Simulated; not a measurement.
# WC4: what a guessed cell relaxes into, part 3 of 3

Where does this trial cell of WC4 go when cell and atoms are let free?

DFT PBE, scalar-relativistic, plane waves, PAW.

**5. Relaxation on the finer mesh**

The end of the coarse run is made exact in the group found at a tolerance of 0.06 Å and reduced to its primitive cell.

File input.yaml:

```yaml
crystal:
  lattice:
    - [3.4127147403, 0.0, 0.0]
    - [0.0, 3.4127147403, 0.0]
    - [0.0, 0.0, 3.4127147403]
  atoms:
    - { symbol: W, position: [0.5, 0.5, 0.5] }
    - { symbol: C, position: [0.5, 0.0, 0.0] }
    - { symbol: C, position: [0.0, 0.5, 0.0] }
    - { symbol: C, position: [0.0, 0.0, 0.5] }
    - { symbol: C, position: [0.0, 0.0, 0.0] }
basis:
  ecutwfc: 420
kpoints:
  mp_grid: { grid: [12, 12, 12] }
hamiltonian:
  xc: pbe
scf:
  occupations: { method: gaussian, width: 0.1 }
output:
  forces: true
  stress: true
  eigenvalues: true
relax:
  adjacent_minimum: "off"
  f_tol: 0.01
  max_steps: 80
  cell: { stress_tol: 0.05 }
```

Run with:

```bash
> dft run input.yaml --threads 1 --pin off --max-ram 2560MiB --backend cpu --events-out ev --progress --plain --runs-dir out
```

Log:

```text
Warning: RAYON_NUM_THREADS=1 ignored (pool sized by the plan → 1); use --threads N
Engine: dft, aarch64-unknown-linux-gnu
Pseudopotentials: kind: paw
Pseudopotential: W, paw, valence charge 14, recommended cutoff 420 eV (normal), W.paw
Pseudopotential: C, paw, valence charge 4, recommended cutoff 420 eV (normal), C.paw
Functional definition: PBE
  parameter kappa = 0.804
  parameter beta = 0.06672455060314922
  exchange = pbe_x(kappa = kappa, mu = beta*pi^2/3)
  correlation = pbe_c(beta = beta)
Crystal: 5 atoms, lattice volume = 39.747 Å³
Basis set: ecut = 420 eV, 751 PW (Γ), exchange–correlation on 48×48×48 points (8 copies of the dense FFT grid, shifted against one another)
Bands: 20, of which v1, the nominal top of the filled ones, is band 15 counted from 1 (14 counted from 0)
Symmetry: 48 space group operations
Space group: Pm-3m (ITA 221), of the structure as read, at distance tolerance 3.4e-5 Å
k-points: 84 of 1728
Non-local potential: W, projectors of the file, l = 0: 3, l = 1: 2, l = 2: 2, l = 3: 1
Non-local potential: C, projectors of the file, l = 0: 2, l = 1: 2, l = 2: 1
PAW form: soft (Blöchl's): semilocal exchange-correlation on the pseudo side does not see the compensation charge
PAW one-centre angular grid: W, 590 points (default); XC on 64 Gauss nodes
PAW one-centre angular grid: C, 110 points (default); XC on 64 Gauss nodes
Initial density: superposition of atomic densities (neutral atoms: chi_scale 0, normalization atom), corrected by the library's trained network
Initial wavefunctions: pseudopotential atomic-orbital guess
Functional: x = pbe(κ = 0.804, μ = 0.2195149727645171), c = pbe(β = 0.06672455060314922)
SCF iter   1: F=—  HF=-11375.054757 eV  |F-HF|=—  |Δ(HF+E_count)|=         —  Δρ=1.35e-2  dr2=9.48e-2  ethr=1.77e-3  ⟨swp⟩=5.2  Hψ=8168  notcnv=0
preconditioner: auto → none  [metal: Δε(μ)=0.007 eV  Ē_g=9.014 eV  σ=0.100 eV  W_gap=0.04  n_scr=6 (ndim 8)  ℏωp=27.6 eV  f_vac=0.000  D(μ)=2.13/eV (n_scr^D=18)  sad-step TF]
SCF iter   2: F=—  HF=-11375.049951 eV  |F-HF|=—  |Δ(HF+E_count)|=   4.81e-3  Δρ=9.33e-3  dr2=5.83e-2  ethr=3.16e-4  ⟨swp⟩=1.0  Hψ=2352  notcnv=0
SCF iter   3: F=—  HF=-11375.041710 eV  |F-HF|=—  |Δ(HF+E_count)|=   8.24e-3  Δρ=1.02e-3  dr2=2.01e-4  ethr=1.94e-4  ⟨swp⟩=1.9  Hψ=1926  notcnv=0
SCF iter   4: F=—  HF=-11375.041675 eV  |F-HF|=—  |Δ(HF+E_count)|=   3.48e-5  Δρ=2.51e-4  dr2=2.55e-5  ethr=6.70e-7  ⟨swp⟩=2.4  Hψ=2782  notcnv=0
SCF iter   5: F=—  HF=-11375.041691 eV  |F-HF|=—  |Δ(HF+E_count)|=   1.57e-5  Δρ=4.24e-5  dr2=5.56e-7  ethr=8.50e-8  ⟨swp⟩=2.5  Hψ=2511  notcnv=0
SCF iter   6: F=-11375.041691 eV  HF=-11375.041691 eV  |F-HF|=2.66e-8  |Δ(HF+E_count)|=   3.23e-8  Δρ=1.20e-5  dr2=4.58e-8  ethr=3.33e-10  ⟨swp⟩=6.9  Hψ=7470  notcnv=0
SCF 1 converged in 6 iterations: F = -11375.041691 eV  dr2 = 4.58e-8
relax step   1: F+E_penalty+E_count = -11375.04169051 eV  Δ(F+E_penalty+E_count) = +0.000e0 eV  max|allowed force component| = 1.980e-29 eV/Å  Δτ_max = 0.0000 Å  P = +1.058 GPa  Ω = 39.747 Å³  (6 SCF iters, dr2 threshold 1.00e-7 eV, accepted)
Crystal: 5 atoms, lattice volume = 39.867 Å³
Initial density: handed on by an earlier stage of this run
Initial wavefunctions: those handed on with the density
iter 1 solved again at ethr=1.15e-6 eV; its pass at ethr=3.10e-3 eV (dr2=3.46e-4 eV) is discarded
SCF iter   1: F=—  HF=-11375.041783 eV  |F-HF|=—  |Δ(HF+E_count)|=         —  Δρ=7.16e-4  dr2=3.44e-4  ethr=1.15e-6  ⟨swp⟩=1.1  Hψ=8823  notcnv=0
preconditioner: auto → Kerker (q_TF=auto, 2.602 Å⁻¹)  [metal: Δε(μ)=0.041 eV  Ē_g=9.029 eV  σ=0.100 eV  W_gap=0.23  n_scr=18 (ndim 8)  ℏωp=27.6 eV  f_vac=0.000  D(μ)=2.20/eV (n_scr^D=18)]
SCF iter   2: F=—  HF=-11375.041767 eV  |F-HF|=—  |Δ(HF+E_count)|=   1.61e-5  Δρ=3.69e-4  dr2=9.58e-5  ethr=1.15e-6  ⟨swp⟩=1.0  Hψ=1680  notcnv=0
iter 3 did not close the SCF: its close was put off for the readings that it lacked (scf_convergence_deferred on its scf_iter line)
SCF iter   3: F=-11375.041753 eV  HF=-11375.041753 eV  |F-HF|=7.84e-8  |Δ(HF+E_count)|=   1.40e-5  Δρ=3.02e-5  dr2=2.88e-7  ethr=3.19e-7  ⟨swp⟩=1.8  Hψ=1888  notcnv=0
iter 4 did not close the SCF: its close was put off for the readings that it lacked (scf_convergence_deferred on its scf_iter line)
SCF iter   4: F=-11375.041753 eV  HF=-11375.041753 eV  |F-HF|=2.03e-8  |Δ(HF+E_count)|=   7.24e-8  Δρ=8.30e-6  dr2=3.54e-8  ethr=9.59e-10  ⟨swp⟩=2.4  Hψ=2916  notcnv=0
iter 5 did not close the SCF: its close was put off for the readings that it lacked (scf_convergence_deferred on its scf_iter line)
SCF iter   5: F=-11375.041753 eV  HF=-11375.041753 eV  |F-HF|=2.73e-11  |Δ(HF+E_count)|=   1.75e-9  Δρ=1.74e-6  dr2=5.66e-10  ethr=1.18e-10  ⟨swp⟩=2.3  Hψ=2661  notcnv=0
SCF iter   6: F=-11375.041753 eV  HF=-11375.041753 eV  |F-HF|=1.09e-11  |Δ(HF+E_count)|=  9.82e-11  Δρ=2.60e-7  dr2=1.86e-11  ethr=1.89e-12  ⟨swp⟩=1.0  Hψ=4548  notcnv=0
SCF 2 converged in 6 iterations: F = -11375.041753 eV  dr2 = 1.86e-11
relax step   2: F+E_penalty+E_count = -11375.04175277 eV  Δ(F+E_penalty+E_count) = -6.226e-5 eV  max|allowed force component| = 4.391e-30 eV/Å  Δτ_max = 0.0000 Å  P = +0.190 GPa  Ω = 39.867 Å³  energy of the carried Pulay correction = -4.042e-4 eV  (6 SCF iters, dr2 threshold 5.00e-7 eV, accepted)
Crystal: 5 atoms, lattice volume = 39.893 Å³
iter 1 solved again at ethr=5.64e-8 eV; its pass at ethr=3.10e-3 eV (dr2=1.69e-5 eV) is discarded
SCF iter   1: F=—  HF=-11375.041665 eV  |F-HF|=—  |Δ(HF+E_count)|=         —  Δρ=1.58e-4  dr2=1.68e-5  ethr=5.64e-8  ⟨swp⟩=1.1  Hψ=8805  notcnv=0
preconditioner: auto → Kerker (q_TF=auto, 2.602 Å⁻¹)  [metal: Δε(μ)=0.039 eV  Ē_g=9.026 eV  σ=0.100 eV  W_gap=0.22  n_scr=18 (ndim 8)  ℏωp=27.6 eV  f_vac=0.000  D(μ)=2.21/eV (n_scr^D=18)]
SCF iter   2: F=—  HF=-11375.041680 eV  |F-HF|=—  |Δ(HF+E_count)|=   1.58e-5  Δρ=8.15e-5  dr2=4.71e-6  ethr=5.60e-8  ⟨swp⟩=1.0  Hψ=1680  notcnv=0
iter 3 did not close the SCF: its close was put off for the readings that it lacked (scf_convergence_deferred on its scf_iter line)
SCF iter   3: F=-11375.041680 eV  HF=-11375.041680 eV  |F-HF|=2.79e-9  |Δ(HF+E_count)|=   6.91e-7  Δρ=6.63e-6  dr2=1.28e-8  ethr=1.57e-8  ⟨swp⟩=1.8  Hψ=1888  notcnv=0
iter 4 did not close the SCF: its close was put off for the readings that it lacked (scf_convergence_deferred on its scf_iter line)
SCF iter   4: F=-11375.041680 eV  HF=-11375.041680 eV  |F-HF|=1.16e-9  |Δ(HF+E_count)|=   3.67e-9  Δρ=1.92e-6  dr2=1.97e-9  ethr=4.25e-11  ⟨swp⟩=2.4  Hψ=2898  notcnv=0
iter 5 did not close the SCF: its close was put off for the readings that it lacked (scf_convergence_deferred on its scf_iter line)
SCF iter   5: F=-11375.041680 eV  HF=-11375.041680 eV  |F-HF|=3.64e-12  |Δ(HF+E_count)|=  1.02e-10  Δρ=3.96e-7  dr2=2.93e-11  ethr=6.58e-12  ⟨swp⟩=2.3  Hψ=2675  notcnv=0
SCF iter   6: F=-11375.041680 eV  HF=-11375.041680 eV  |F-HF|=0.00e0  |Δ(HF+E_count)|=  5.46e-12  Δρ=6.06e-8  dr2=1.05e-12  ethr=1.00e-12  ⟨swp⟩=1.0  Hψ=3697  notcnv=0
SCF 3 converged in 6 iterations: F = -11375.041680 eV  dr2 = 1.05e-12
relax step   3: F+E_penalty+E_count = -11375.04167963 eV  Δ(F+E_penalty+E_count) = +7.314e-5 eV  max|allowed force component| = 5.838e-30 eV/Å  Δτ_max = 0.0000 Å  P = +0.001 GPa  Ω = 39.893 Å³  energy of the carried Pulay correction = -4.931e-4 eV  (6 SCF iters, dr2 threshold 9.07e-8 eV, accepted)
Initial wavefunctions: pseudopotential atomic-orbital guess (no wavefunctions were taken with the density)
iter 1 solved again at ethr=2.87e-8 eV; its pass at ethr=3.10e-3 eV (dr2=8.60e-6 eV) is discarded
SCF iter   1: F=—  HF=-11375.042242 eV  |F-HF|=—  |Δ(HF+E_count)|=         —  Δρ=2.47e-5  dr2=5.55e-8  ethr=2.87e-8  ⟨swp⟩=3.3  Hψ=12364  notcnv=0
preconditioner: auto → Kerker (q_TF=auto, 2.602 Å⁻¹)  [metal: Δε(μ)=0.038 eV  Ē_g=9.026 eV  σ=0.100 eV  W_gap=0.21  n_scr=18 (ndim 8)  ℏωp=27.6 eV  f_vac=0.000  D(μ)=2.21/eV (n_scr^D=18)]
SCF iter   2: F=—  HF=-11375.042259 eV  |F-HF|=—  |Δ(HF+E_count)|=   1.75e-5  Δρ=1.32e-5  dr2=1.23e-8  ethr=1.85e-10  ⟨swp⟩=2.2  Hψ=2610  notcnv=0
SCF iter   3: F=—  HF=-11375.042259 eV  |F-HF|=—  |Δ(HF+E_count)|=   1.54e-8  Δρ=1.19e-6  dr2=1.05e-10  ethr=4.10e-11  ⟨swp⟩=2.0  Hψ=2566  notcnv=0
iter 4 did not close the SCF: its close was put off for the readings that it lacked (scf_convergence_deferred on its scf_iter line)
SCF iter   4: F=-11375.042259 eV  HF=-11375.042259 eV  |F-HF|=7.28e-12  |Δ(HF+E_count)|=  1.66e-10  Δρ=1.80e-7  dr2=6.45e-12  ethr=1.00e-12  ⟨swp⟩=1.3  Hψ=1937  notcnv=0
iter 5 did not close the SCF: its close was put off for the readings that it lacked (scf_convergence_deferred on its scf_iter line)
SCF iter   5: F=-11375.042259 eV  HF=-11375.042259 eV  |F-HF|=1.82e-12  |Δ(HF+E_count)|=  7.28e-12  Δρ=2.36e-8  dr2=1.38e-13  ethr=1.00e-12  ⟨swp⟩=1.0  Hψ=1680  notcnv=0
iter 6 did not close the SCF: its close was put off for the readings that it lacked (scf_convergence_deferred on its scf_iter line)
SCF iter   6: F=-11375.042259 eV  HF=-11375.042259 eV  |F-HF|=1.82e-12  |Δ(HF+E_count)|=  3.64e-12  Δρ=7.37e-9  dr2=1.83e-14  ethr=1.00e-12  ⟨swp⟩=1.0  Hψ=1680  notcnv=0
iter 7 did not close the SCF: its close was put off for the readings that it lacked (scf_convergence_deferred on its scf_iter line)
SCF iter   7: F=-11375.042259 eV  HF=-11375.042259 eV  |F-HF|=7.28e-12  |Δ(HF+E_count)|=  1.82e-12  Δρ=3.21e-9  dr2=3.84e-15  ethr=1.00e-12  ⟨swp⟩=1.0  Hψ=1680  notcnv=0
SCF iter   8: F=-11375.042259 eV  HF=-11375.042259 eV  |F-HF|=0.00e0  |Δ(HF+E_count)|=  3.64e-12  Δρ=4.24e-10  dr2=5.78e-17  ethr=1.00e-12  ⟨swp⟩=1.6  Hψ=3754  notcnv=0
SCF 4 converged in 8 iterations: F = -11375.042259 eV  dr2 = 5.78e-17
relax step   4: F+E_penalty+E_count = -11375.04225918 eV  Δ(F+E_penalty+E_count) = -5.795e-4 eV  max|allowed force component| = 4.819e-30 eV/Å  Δτ_max = 0.0000 Å  P = +0.017 GPa  Ω = 39.893 Å³  stress off target by 1.74e-2 GPa  SCF on the basis re-selected at this cell (its energy is not comparable with the rows above)  (8 SCF iters)
basis re-selected at this cell: Δ(F+E_penalty+E_count) = -5.795e-4 eV, ΔP = +0.016 GPa vs the last step (what re-selecting the basis moved, of the pressure what is left beyond the Pulay correction that the steps carried, after the strain that the cell walked since its last selection, with what the two solves' SCF thresholds leave and, on support functions, any second-order correction that the steps lacked; it is no measure of the basis error at this ecutwfc). This SCF's stress stands 1.74e-2 GPa from its target on what of the cell is left free (relax.cell.stress_tol is 5.00e-2 GPa) and its largest allowed force component is 4.82e-30 eV/Å (relax.f_tol is 1.00e-2 eV/Å): within both
SCF converged after 8 iterations
Free energy (F): -11375.042259 eV
Harris-Foulkes:  -11375.042259 eV  (|F-HF|=0.00e0)
Internal energy: -11375.031229 eV  (E = F + TS)
E sigma→0 (E₀):  -11375.036744 eV
Entropy (-TS):   -0.011030 eV (-2.206 meV/atom)
Fermi energy:    17.072613 eV
--- Per-component energies (eV) ---
  E_band       = -24.822572
  E_kinetic    = 792.257530
  E_local      = -838.804842  (includes V_loc(G=0)·N_el)
  E_nonlocal   = 111.158693
  E_hartree    = 265.325011
  E_xc         = -456.628929
  E_vxc        = -474.013526  (∫ρ·V_xc dr)
  E_paw        = -8955.003361  (= ΣΔE_a)
  E_vpaw       = -146.070329  (= ΣTr[D̂ρ^β])
  E_aug_tail   = -0.000120  (compensation charges beyond the density's cutoff)
  E_ewald      = -2293.335211
  E_smearing   = -0.011030  (= −TS)
  E_closure    = 0.000000  (closes the sum)
  Σ components = -11375.042259   (vs F -11375.042259, Δ=0.00e0)
--- Forces (eV/Å), atoms counted from 1 ---
  atom   1  W     -0.00000000    -0.00000000    -0.00000000
  atom   2  C     -0.00000000    -0.00000000     0.00000000
  atom   3  C      0.00000000     0.00000000    -0.00000000
  atom   4  C     -0.00000000     0.00000000    -0.00000000
  atom   5  C     -0.00000000     0.00000000     0.00000000
  max |Σ_I F_I| component: 7.46e-30 eV/Å
--- Stress (GPa, compression-positive) ---
        0.017403      -0.000000       0.000000
       -0.000000       0.017403      -0.000000
        0.000000      -0.000000       0.017403
  P = ⅓ Tr σ = 0.0174 GPa (0.174 kbar)
--- Band table (eV; the first three rows and the last of 84) ---
  k-point 0: bands = ["-57.9430", "-22.0987", "-22.0987", "-22.0987", "-2.1303", "8.0384", "8.0384", "8.0384", "8.0438", "8.0438", "13.0301", "16.7323", "16.7323", "16.7323", "17.2428", "17.2428", "17.2428", "17.5479", "17.5479", "18.0678"]
  k-point 1: bands = ["-57.9428", "-22.1066", "-22.0979", "-22.0979", "-2.0588", "6.8718", "8.0462", "8.0462", "8.1073", "9.0984", "13.3356", "16.0527", "16.0527", "16.1112", "16.7512", "17.6111", "17.7362", "17.7362", "17.9462", "18.2767"]
  k-point 2: bands = ["-57.9423", "-22.1280", "-22.0956", "-22.0956", "-1.8499", "5.6816", "8.0656", "8.0656", "8.2956", "10.0092", "14.1653", "14.8945", "15.3709", "15.3709", "16.8033", "17.3896", "17.3896", "17.4660", "17.9618", "19.4044"]
  k-point 83: bands = ["-57.9343", "-22.1834", "-22.1834", "-22.1834", "1.7483", "3.9601", "3.9601", "3.9601", "11.0619", "11.0619", "11.0619", "18.1583", "18.1583", "18.1583", "18.3805", "18.3805", "19.4126", "19.4126", "19.9187", "20.6024"]
--- Relaxed structure (3 steps of the walk, 3 accepted, 1 SCFs on fresh bases) ---
  F+E_penalty+E_count = -11375.04225918 eV   max|allowed force component| = 4.819e-30 eV/Å   (the final SCF, on the basis selected at the relaxed cell)
  cell:  # Å, volume = 39.8929 Å³
    - [3.4168980034637393, -4.012354050806741e-36, -8.024708101613482e-36]
    - [-4.012354050806741e-36, 3.4168980034637393, 0.0]
    - [2.4074124304840445e-35, 0.0, 3.4168980034637393]
  atoms:
    - { symbol: W, position: [0.5, 0.5, 0.5] }
    - { symbol: C, position: [0.5, 2.2044514172058177e-38, 2.05748798925318e-37] }
    - { symbol: C, position: [-2.9392685560700144e-37, 0.5, 2.0574879892531797e-37] }
    - { symbol: C, position: [-2.939268556053976e-37, 1.8737837045083273e-37, 0.5] }
    - { symbol: C, position: [2.0574879892524575e-36, -2.535119129602574e-37, 1.3226708502331366e-37] }
```

Wall time 12 s (1 thread of Arm Neoverse V2, shared host); peak memory 0.35 GiB.

Step by step:

```
step  energy from step 1 (eV/cell)  largest force component (eV/Å)  pressure (GPa)  volume (Å³)
   1                        0.0000                          0.0000            1.06        39.75
   2                       -0.0001                          0.0000            0.19        39.87
   3                        0.0000                          0.0000            0.00        39.89
   4                       -0.0006                          0.0000            0.02        39.89
```

Step 1 is the start. Step 4 repeats the geometry before it on a plane-wave basis chosen anew for that cell, so its energy need not be comparable with the rows above.

|  | before | after | change |
| --- | --- | --- | --- |
| a (Å) | 3.413 | 3.417 | +0.1 % |
| b (Å) | 3.413 | 3.417 | +0.1 % |
| c (Å) | 3.413 | 3.417 | +0.1 % |
| volume (Å³/atom) | 7.95 | 7.98 | +0.4 % |
| shortest distance (Å) | 1.706 | 1.708 | +0.1 % |
| space group (0.01 Å) | Pm-3m | Pm-3m | same |

The run keeps the 48 symmetry operations of the start, so it could not have lowered the symmetry.

**6. A further run, with the input changed**

File input.yaml:

```yaml
crystal:
  lattice:
    - [3.4168980035, 0.0, 0.0]
    - [0.0, 3.4168980035, 0.0]
    - [0.0, 0.0, 3.4168980035]
  atoms:
    - { symbol: W, position: [0.5, 0.5, 0.5] }
    - { symbol: C, position: [0.5, 0.0, 0.0] }
    - { symbol: C, position: [0.0, 0.5, 0.0] }
    - { symbol: C, position: [0.0, 0.0, 0.5] }
    - { symbol: C, position: [0.0, 0.0, 0.0] }
basis:
  ecutwfc: 420
kpoints:
  mp_grid: { grid: [12, 12, 12] }
hamiltonian:
  xc: pbe
scf:
  occupations: { method: fixed }
  max_iter: 100
output:
  forces: true
  eigenvalues: true
  stress: true
```

Run with:

```bash
> dft run input.yaml --threads 1 --pin off --max-ram 2560MiB --backend cpu --events-out ev --progress --plain --runs-dir out
```

Log, cut to the lines that bear on the results:

```text
Warning: RAYON_NUM_THREADS=1 ignored (pool sized by the plan → 1); use --threads N
[...]
[... 4 set-up lines as earlier in the session ...]
[...]
Crystal: 5 atoms, lattice volume = 39.893 Å³
Basis set: ecut = 420 eV, 751 PW (Γ), exchange–correlation on 48×48×48 points (8 copies of the dense FFT grid, shifted against one another)
[...]
WARN: a fill by count may have filled part of one level: at k-index 83 the highest filled band, 18.501630 eV, and the lowest empty band, 18.501630 eV, stand 0.000e0 eV apart, within the solve's uncertainty, 3.162e-4 eV. If they are one level, whatever splits it, however little, can move [...]
  atom   3  C      0.00000000     0.00000000    -0.00000000
  atom   4  C      0.00000000     0.00000000     0.00000000
  atom   5  C     -0.00000000     0.00000000     0.00000000
[...]
--- Stress (GPa, compression-positive) ---
        1.941252       0.000000       0.000000
        0.000000       1.941252       0.000000
       -0.000000       0.000000       1.941252
  P = ⅓ Tr σ = 1.9413 GPa (19.413 kbar)
--- Band table (eV; the first three rows and the last of 84) ---
  k-point 0: bands = ["-57.7415", "-21.9199", "-21.9199", "-21.9199", "-2.1541", "8.0116", "8.0116", "8.0116", "8.0378", "8.0378", "13.0215", "16.8338", "16.8338", "16.8338", "17.2206", "17.2206", "17.2206", "17.6163", "17.6163", "18.0494"]
[...]
```

Run time: 3.6 s. Hardware: 1 thread of Arm Neoverse V2, shared host; peak memory 0.32 GiB.

**7. Checking the result**

This run ends as converged, with warnings (band overlap at count, metallic iterate, unresolved pair at count). Its log warns: «a fill by count may have filled part of one level: at k-index 83 the highest filled band, 18.501630 eV, and the lowest empty band, 18.501630 eV, stand 0.000e0 eV apart ...»

The suspect setting: scf.occupations.method is fixed; scf.occupations.width is missing. The risk: fixed occupations where they can't hold. The run converged, but that does not make its result sound.

The way back: set scf.occupations.method to gaussian and scf.occupations.width to 0.1.

| run | ending | energy change | pressure (GPa) | gap (eV) | force (eV/Å) | cycles | time |
| --- | --- | --- | --- | --- | --- | --- | --- |
| step 5 | converged | 0 | 0.0 | 0.00 | 0.00 | - | 12 s |
| altered | converged | +146.2 meV/atom (σ→0) | 1.9 | 0.00 | 0.00 | 8 | 3.6 s |

Changing the smearing moves the energy by +146.2 meV/atom (σ→0 values), and the pressure goes from 0.0 to 1.9 GPa.

**8. Outcome**

This closing draws on all 3 parts. Changes of volume or cell count from the first structure of part 1.

| quantity | value |
| --- | --- |
| symmetry at the end (tolerance 0.05 Å) | space group Pm-3m (No. 221) |
| conventional cell | a = 3.417 Å, b = 3.417 Å, c = 3.417 Å, α = 90.00°, β = 90.00°, γ = 90.00° |
| volume | 7.98 Å³/atom |
| energy over the elements | +2.71 eV/atom |
| gap on the mesh | none (metal) |

In words: The space group Pm-3m (No. 221) is kept, and the volume per atom shrinks by 40.1 % from the first guess. With a positive formation energy it can't be a ground state. No finished test with a distortion of lower symmetry is shown, so the end may be a saddle point. Spin-orbit coupling is left out for W.
